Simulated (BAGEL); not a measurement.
# CHBFO+ (SMILES [O+]#CBF) at 4 levels

We compute a comparison of 4 runs (B3LYP/6-31G*, B3LYP/def2-SVPD, PBE0/def2-SVPD, RI-MP2/def2-SVPD) of CHBFO+. 

The results are computed with BAGEL 1.2.2.

## (1) The molecule

CHBFO+: 5 atoms, total charge +1, spin state singlet. As SMILES, `[O+]#CBF`. The coordinates come from a GFN2-xTB relaxation.

Bond lengths: O1–C2 1.103 Å, C2–B3 1.597 Å, B3–F4 1.267 Å, B3–H5 1.177 Å. Angles: O1–C2–B3 170.6°, C2–B3–F4 119.5°, C2–B3–H5 115.9°, F4–B3–H5 124.6°.

## (2) A single-point energy at B3LYP/6-31G(d) (density fitting with qzvpp-jkfit, spherical functions) (run 1)

calc.json reads:

```json
{ "bagel" : [

{
  "title" : "molecule",
  "basis" : "6-31gs.json",
  "df_basis" : "qzvpp-jkfit",
  "angstrom" : "true",
  "geometry" : [
    { "atom" : "O", "xyz" : [       0.493970,      -1.218080,       1.588380 ] },
    { "atom" : "C", "xyz" : [       0.146750,      -0.620160,       0.729320 ] },
    { "atom" : "B", "xyz" : [      -0.132910,       0.380610,      -0.483230 ] },
    { "atom" : "F", "xyz" : [      -1.214410,       0.281190,      -1.136490 ] },
    { "atom" : "H", "xyz" : [       0.706590,       1.176430,      -0.697970 ] }
  ]
},

{
  "title" : "ks",
  "xc_func" : "b3lyp",
  "charge" : 1
},

{
  "title" : "print",
  "file" : "orbitals.molden",
  "orbitals" : "true"
}

]}
```

The basis set 6-31G* is read from a file made from the Basis Set Exchange's data (not shown).

The run is started by

```sh
$ BAGEL_NUM_THREADS=1 BAGEL calc.json > calc.out
```

The program printed:

```text
* using 1 threads per process

  ===============================================================
  ===============================================================

  *** Geometry ***

  { "atom" : "O", "xyz" : [      0.933468,     -2.301838,      3.001603 ] },
  { "atom" : "C", "xyz" : [      0.277317,     -1.171933,      1.378215 ] },
  { "atom" : "B", "xyz" : [     -0.251163,      0.719249,     -0.913172 ] },
  { "atom" : "F", "xyz" : [     -2.294902,      0.531372,     -2.147655 ] },
  { "atom" : "H", "xyz" : [      1.335262,      2.223131,     -1.318972 ] },

  Number of auxiliary basis functions:      322

  Since a DF basis is specified, we compute 2- and 3-index integrals:
    o Being stored without compression. Storage requirement is 0.009 GB

  Number of basis functions:       58
  Number of electrons      :       29

    * METHOD: MOLECULE                             0.10

  *** Kohn-Sham DFT ***

    * Removing 7591 points whose weight is below 1.00e-10
    * Grid points: 66939

  === Nuclear Repulsion ===
    88.9641229461

       - DIIS with orbital gradients will be used.

  === KS iteration (b3lyp / 6-31gs.json) ===
      0       -219.28242919          0.15077283           0.16
      1       -199.22856652          0.22255503           0.12
      2       -219.53087719          0.18968636           0.10
[... 14 lines of this table left out ...]
     17       -238.31954225          0.00000000           0.10
    * SCF iteration converged.

    * Permanent dipole moment:
           (   -0.587023,    -0.065117,    -0.336655) a.u.

    * METHOD: KS                                   2.20

    * METHOD: PRINT                                0.01

  ===============================================================
```

Run time: 2.5 s. Hardware: 1 thread of Arm Neoverse V1, shared host; peak memory 0.2 GiB.

## (3) The energy at B3LYP/def2-SVPD (density fitting with qzvpp-jkfit) (run 2)

calc.json reads:

```json
{ "bagel": [

{
  "title": "molecule",
  "basis": "def2-svpd.json",
  "df_basis": "qzvpp-jkfit",
  "angstrom": true,
  "geometry": [
    { "atom": "O", "xyz": [    0.493970,   -1.218080,    1.588380 ] },
    { "atom": "C", "xyz": [    0.146750,   -0.620160,    0.729320 ] },
    { "atom": "B", "xyz": [   -0.132910,    0.380610,   -0.483230 ] },
    { "atom": "F", "xyz": [   -1.214410,    0.281190,   -1.136490 ] },
    { "atom": "H", "xyz": [    0.706590,    1.176430,   -0.697970 ] }
  ]
},
{ "title": "ks", "xc_func": "b3lyp", "charge": 1 },
{ "title": "print", "file": "orbitals.molden", "orbitals": true }

]}
```

The basis set def2-SVPD is read from a file made from the Basis Set Exchange's data (not shown).

The run is started by

```sh
$ BAGEL_NUM_THREADS=1 BAGEL calc.json > calc.out
```

The program printed:

```text
* using 1 threads per process

  ===============================================================
  ===============================================================

  *** Geometry ***

  { "atom" : "O", "xyz" : [      0.933468,     -2.301838,      3.001603 ] },
  { "atom" : "C", "xyz" : [      0.277317,     -1.171933,      1.378215 ] },
  { "atom" : "B", "xyz" : [     -0.251163,      0.719249,     -0.913172 ] },
  { "atom" : "F", "xyz" : [     -2.294902,      0.531372,     -2.147655 ] },
  { "atom" : "H", "xyz" : [      1.335262,      2.223131,     -1.318972 ] },

  Number of auxiliary basis functions:      322

  Since a DF basis is specified, we compute 2- and 3-index integrals:
    o Being stored without compression. Storage requirement is 0.023 GB

  Number of basis functions:       94
  Number of electrons      :       29

    * METHOD: MOLECULE                             0.13

  *** Kohn-Sham DFT ***

    * Removing 7591 points whose weight is below 1.00e-10
    * Grid points: 66939

  === Nuclear Repulsion ===
    88.9641229461

       - DIIS with orbital gradients will be used.

  === KS iteration (b3lyp / def2-svpd.json) ===
      0       -218.07815315          0.10509745           0.22
      1       -195.81920905          0.17831036           0.22
      2       -218.35978193          0.14275279           0.21
[... 13 lines of this table left out ...]
     16       -238.15103746          0.00000001           0.22
    * SCF iteration converged.

    * Permanent dipole moment:
           (   -0.653381,    -0.077213,    -0.370553) a.u.

    * METHOD: KS                                   4.09

    * METHOD: PRINT                                0.02

  ===============================================================
```

Run time: 4.5 s. Hardware: 1 thread of Arm Neoverse V1, shared host; peak memory 0.3 GiB.

Run 3 isn't shown in full; the table further down has it.

## (4) The energy at RI-MP2/def2-SVPD (density fitting with qzvpp-jkfit) (run 4)

calc.json reads:

```json
{ "bagel" : [

{
  "title" : "molecule",
  "basis" : "def2-svpd.json",
  "df_basis" : "qzvpp-jkfit",
  "angstrom" : "true",
  "geometry" : [
    { "atom" : "O", "xyz" : [       0.493970,      -1.218080,       1.588380 ] },
    { "atom" : "C", "xyz" : [       0.146750,      -0.620160,       0.729320 ] },
    { "atom" : "B", "xyz" : [      -0.132910,       0.380610,      -0.483230 ] },
    { "atom" : "F", "xyz" : [      -1.214410,       0.281190,      -1.136490 ] },
    { "atom" : "H", "xyz" : [       0.706590,       1.176430,      -0.697970 ] }
  ]
},

{ "title" : "hf", "charge" : 1 },

{ "title" : "mp2", "charge" : 1, "ncore" : 4 }

]}
```

The basis set def2-SVPD is read from a file made from the Basis Set Exchange's data (not shown).

The run is started by

```sh
$ BAGEL_NUM_THREADS=1 BAGEL calc.json > calc.out
```

The program printed:

```text
* using 1 threads per process

  ===============================================================
  ===============================================================

  *** Geometry ***

[... 29 lines left out ...]
    * SCF iteration converged.
[... 1 line left out ...]
    * Permanent dipole moment:
[... 2 lines left out ...]
    * METHOD: HF                                   0.57

  *** RHF ***

  === Nuclear Repulsion ===
    88.9641229461

      * DIIS with orbital gradients will be used.

  === RHF iteration (def2-svpd.json) ===
      0       -236.99296700          0.00000000           0.03
    * SCF iteration converged.

    * Permanent dipole moment:
           (   -0.713351,    -0.121423,    -0.365461) a.u.

  === DF-MP2 calculation ===

    * freezing 4 orbitals
    * 3-index integral transformation done
    * assembly done

      MP2 correlation energy:   -0.5676382279      0.03

      MP2 total energy:       -237.5606052274

    * METHOD: MP2                                  0.10

  ===============================================================
```

Wall time 0.91 s (1 thread of Arm Neoverse V1, shared host).

## (5) All runs side by side

| run | level | frozen core orbitals | energy (Eh) | HOMO energy (eV) | LUMO energy (eV) | HOMO–LUMO gap (eV) | wall time |
| --- | --- | --- | --- | --- | --- | --- | --- |
| 1 | B3LYP/6-31G* (density fitting with qzvpp-jkfit, spherical functions) | – | -238.319542 | -17.30 | -10.82 | 6.48 | 2.5 s |
| 2 | B3LYP/def2-SVPD (density fitting with qzvpp-jkfit) | – | -238.151037 | -17.43 | -11.07 | 6.36 | 4.5 s |
| 3 | PBE0/def2-SVPD (density fitting with qzvpp-jkfit) | – | -237.888113 | -17.67 | -10.80 | 6.87 | 4.5 s |
| 4 | RI-MP2/def2-SVPD (density fitting with qzvpp-jkfit) | 4 | -237.560605 | – | – | – | 0.91 s |

## (6) Results

```
                                          quantity          value
                               run 4: total energy  -237.56061 Eh
run 4: correlation energy (4 core orbitals frozen)     -567.6 mEh
```

**Reading.** Over runs 1, 2, 3 the HOMO–LUMO gap runs from 6.36 eV (B3LYP/def2-SVPD) to 6.87 eV (PBE0/def2-SVPD). Totals of different functionals can't be ranked against each other. All runs together took 12 s, the longest 4.5 s.
